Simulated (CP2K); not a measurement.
# PdN2H8 (trans-PdH2(NH3)2) at PM6

What is the vertical ionisation energy of PdN2H8 (trans-PdH2(NH3)2) at PM6? 

The results are computed with CP2K 2026.2.

3 further runs of the same task are left out: 1 that didn't finish, 2 set aside as unsound or not needed.

## Step 1: The system as given

The species is PdN2H8 (11 atoms), meant as a singlet with charge 0. SMILES: `[H][Pd]([H])(<-[NH3])<-[NH3]`. The shape comes from GFN2-xTB, which is rough for such elements, and wasn't checked as a minimum.

Bond lengths: Pd1–N3 2.062 Å, Pd1–N8 2.062 Å, Pd1–H2 1.660 Å, N3–H4 1.017 Å, N3–H5 1.018 Å, N3–H6 1.021 Å, Pd1–H7 1.661 Å, N8–H9 1.022 Å, N8–H10 1.018 Å, N8–H11 1.017 Å. Some angles: N3–Pd1–N8 179.9°, Pd1–N3–H4 111.8°, Pd1–N3–H5 111.0°, Pd1–N3–H6 104.3°, N3–Pd1–H7 90.3°, H2–Pd1–N3 89.8°, H2–Pd1–N8 90.3°, H7–Pd1–N8 89.7°, Pd1–N8–H9 104.6°, Pd1–N8–H10 110.2°.

## Step 2: The energy at PM6

Contents of qs.inp:

```
&GLOBAL
   PROJECT qs
   RUN_TYPE ENERGY
   PRINT_LEVEL MEDIUM
&END
&FORCE_EVAL
   METHOD Quickstep
   &DFT
      &QS
         METHOD PM6
         EPS_DEFAULT 1.0E-10
         &SE
            &COULOMB
               CUTOFF [angstrom] 50
               RC_RANGE [angstrom] 0
            &END
            &EXCHANGE
               CUTOFF [angstrom] 50
               RC_RANGE [angstrom] 0
            &END
         &END
      &END
      ! cluster boundary conditions
      &POISSON
         PERIODIC NONE
         POISSON_SOLVER ANALYTIC
      &END
      &SCF
         SCF_GUESS ATOMIC
         EPS_SCF 1.0E-07
         MAX_SCF 80
         ADDED_MOS 8
         &DIAGONALIZATION
            ALGORITHM STANDARD
         &END
         &MIXING
            METHOD DIRECT_P_MIXING
            ALPHA 0.4
         &END
         &SMEAR ON
            METHOD FERMI_DIRAC
            ELECTRONIC_TEMPERATURE [K] 300
         &END
      &END
      &PRINT
         &MOMENTS
            PERIODIC F
            REFERENCE COM
            MAX_MOMENT 1
         &END
         &MO ON
            ENERGIES T
            OCCUPATION_NUMBERS T
            NDIGITS 6
            &EACH
               QS_SCF 0
            &END
            ADD_LAST NUMERIC
         &END
         &HIRSHFELD OFF
         &END
      &END
   &END
   &SUBSYS
      &CELL
         ABC 15.3 16.9 13.9
         PERIODIC NONE
      &END
      &COORD
         Pd     7.650790     8.454260     6.943295
         H      9.310260     8.472840     6.966585
         N      7.635770    10.516260     6.914285
         H      6.778830    10.882050     6.505755
         H      8.446760    10.880650     6.418515
         H      7.688880    10.783100     7.898855
         H      5.989740     8.434260     6.919075
         N      7.663260     6.392410     6.976215
         H      7.530180     6.117610     6.001145
         H      6.886880     6.044490     7.535645
         H      8.543690     6.017950     7.322275
      &END
   &END
&END
```

The run is started by

```console
$ OMP_NUM_THREADS=1 cp2k.psmp -i qs.inp > qs.out 2>&1
```

The program printed:

```text
CP2K| version string:                                       CP2K version 2026.2
[...]
 GLOBAL| Method name                                                        CP2K
[...]
 GLOBAL| Run type                                                         ENERGY
[...]
                             - Atoms:                                         11
[...]
                             - Spherical basis functions:                     25
[...]
 Number of electrons:                                                         28
[...]
     1 P_Mix/Diag. 0.40E+00    0.0     0.81951204       -28.5551680146 -2.86E+01
[...]
    40 DIIS/Diag.  0.54E-07    0.0     0.00000006       -34.1307806278  7.11E-15
  *** SCF run converged in    40 steps ***
  Core-core repulsion energy [eV]:                           1736.04736370652472
  Core Hamiltonian energy [eV]:                             -1553.37383940072073
  Two-electron integral energy [eV]:                        -2222.83859458397183
  Electronic energy [eV]:                                   -2664.79313669270687
  Electronic entropic energy:                                  -0.00000000000000
  Fermi energy:                                                 0.06410796839292
  Total energy [eV]:                                         -928.74577298618215
  Atomic reference energy [eV]:                               935.59216658968944
  Heat of formation [kcal/mol]:                               157.88159967861577
[...]
 SE_DIPOLE| Moment [Debye]         -0.53596148      -0.01823973      -0.03280720
 SE_DIPOLE| Derivative [a.u.]       0.00000000       0.00000000       0.00000000
 ENERGY| Total FORCE_EVAL ( QS ) energy [hartree]            -34.130780627770633
[...]
```

Run time: 1.4 s. Hardware: 1 thread of Intel Xeon Platinum 8259CL at 2.50GHz (Skylake/Cascade Lake), shared host; peak memory 0.19 GiB.

## Step 3: The doublet cation

Contents of calc.inp:

```
&GLOBAL
  PROJECT calc
  RUN_TYPE ENERGY
  PRINT_LEVEL MEDIUM
&END GLOBAL

&FORCE_EVAL
  METHOD Quickstep
  &DFT
    CHARGE 1
    MULTIPLICITY 2
    UNRESTRICTED_KOHN_SHAM T
    ! Quickstep
    &QS
      METHOD PM6
      EPS_DEFAULT 1.0E-10
      &SE
        &COULOMB
          CUTOFF [angstrom] 50
          RC_RANGE [angstrom] 0
        &END COULOMB
        &EXCHANGE
          CUTOFF [angstrom] 50
          RC_RANGE [angstrom] 0
        &END EXCHANGE
      &END SE
    &END QS
    &POISSON
      PERIODIC NONE
      POISSON_SOLVER ANALYTIC
    &END POISSON
    ! self-consistent field
    &SCF
      SCF_GUESS ATOMIC
      EPS_SCF 1.0E-07
      MAX_SCF 80
      ADDED_MOS 2
      &DIAGONALIZATION
        ALGORITHM STANDARD
      &END DIAGONALIZATION
      &MIXING
        METHOD DIRECT_P_MIXING
        ALPHA 0.4
      &END MIXING
      &SMEAR ON
        METHOD FERMI_DIRAC
        ELECTRONIC_TEMPERATURE [K] 300
      &END SMEAR
    &END SCF
    &PRINT
      &MOMENTS
        PERIODIC F
        REFERENCE COM
        MAX_MOMENT 1
      &END MOMENTS
      &MO ON
        ENERGIES T
        OCCUPATION_NUMBERS T
        NDIGITS 6
        &EACH
          QS_SCF 0
        &END EACH
        ADD_LAST NUMERIC
      &END MO
      &HIRSHFELD OFF
      &END HIRSHFELD
    &END PRINT
  &END DFT
  ! atoms, cell and kinds
  &SUBSYS
    ! vacuum box
    &CELL
      ABC 15.3 16.9 13.9
      PERIODIC NONE
    &END CELL
    &COORD
      Pd     7.650790     8.454260     6.943295
      H      9.310260     8.472840     6.966585
      N      7.635770    10.516260     6.914285
      H      6.778830    10.882050     6.505755
      H      8.446760    10.880650     6.418515
      H      7.688880    10.783100     7.898855
      H      5.989740     8.434260     6.919075
      N      7.663260     6.392410     6.976215
      H      7.530180     6.117610     6.001145
      H      6.886880     6.044490     7.535645
      H      8.543690     6.017950     7.322275
    &END COORD
  &END SUBSYS
&END FORCE_EVAL
```

The run is started by

```console
$ OMP_NUM_THREADS=1 cp2k.psmp -i calc.inp -o calc.out
```

The program printed:

```text
CP2K| version string:                                       CP2K version 2026.2
[...]
 GLOBAL| Method name                                                        CP2K
[...]
 GLOBAL| Run type                                                         ENERGY
[...]
                             - Atoms:                                         11
[...]
                             - Spherical basis functions:                     25
[...]
 Number of electrons:                                                         14
[...]
     1 P_Mix/Diag. 0.40E+00    0.0     0.40468401       -28.1976974612 -2.82E+01
[...]
    37 DIIS/Diag.  0.62E-07    0.0     0.00000007       -34.0474131262 -8.53E-14
  *** SCF run converged in    37 steps ***
  Core-core repulsion energy [eV]:                           1736.04736370652472
  Core Hamiltonian energy [eV]:                             -1549.42231950761175
  Two-electron integral energy [eV]:                        -2226.20454419590305
  Electronic energy [eV]:                                   -2662.52459160556327
  Electronic entropic energy:                                  -0.00000000000000
  Fermi energy:                                                -0.14270367870802
  Total energy [eV]:                                         -926.47722789903867
  Atomic reference energy [eV]:                               935.59216658968944
  Heat of formation [kcal/mol]:                               210.19549631432702
[...]
 SE_DIPOLE| Moment [Debye]          0.02112344       0.00173359      -0.02079177
 SE_DIPOLE| Derivative [a.u.]       0.00000000       0.00000000       0.00000000
 ENERGY| Total FORCE_EVAL ( QS ) energy [hartree]            -34.047413126172700
[...]
```

Wall time 1.1 s (1 thread of Intel Xeon Platinum 8259CL at 2.50GHz (Skylake/Cascade Lake), shared host); peak memory 0.19 GiB.

## Step 4: Summary of results

Level: PM6.

| quantity | value |
| --- | --- |
| singlet PdN2H8: total energy | -34.13078 Eh |
| singlet PdN2H8: dipole moment | 0.54 D |
| singlet PdN2H8: HOMO energy | -2.98 eV |
| singlet PdN2H8: LUMO energy | 2.64 eV |
| singlet PdN2H8: HOMO–LUMO gap | 5.62 eV |
| singlet PdN2H8: heat of formation | 157.9 kcal/mol |
| doublet cation: total energy | -34.04741 Eh |
| doublet cation: HOMO energy (highest over α and β) | -12.26 eV |
| doublet cation: LUMO energy (lowest over α and β) | -3.12 eV |
| doublet cation: heat of formation | 210.2 kcal/mol |
| vertical ionisation energy (to the doublet cation), in doubt | 2.269 eV |

**Reading.** Removing an electron at fixed nuclei costs 2.27 eV (52 kcal/mol). This value lies far from the orbital energy or is too small for a neutral ground state: the hole may sit in another orbital, or the first species is not in its lowest state.
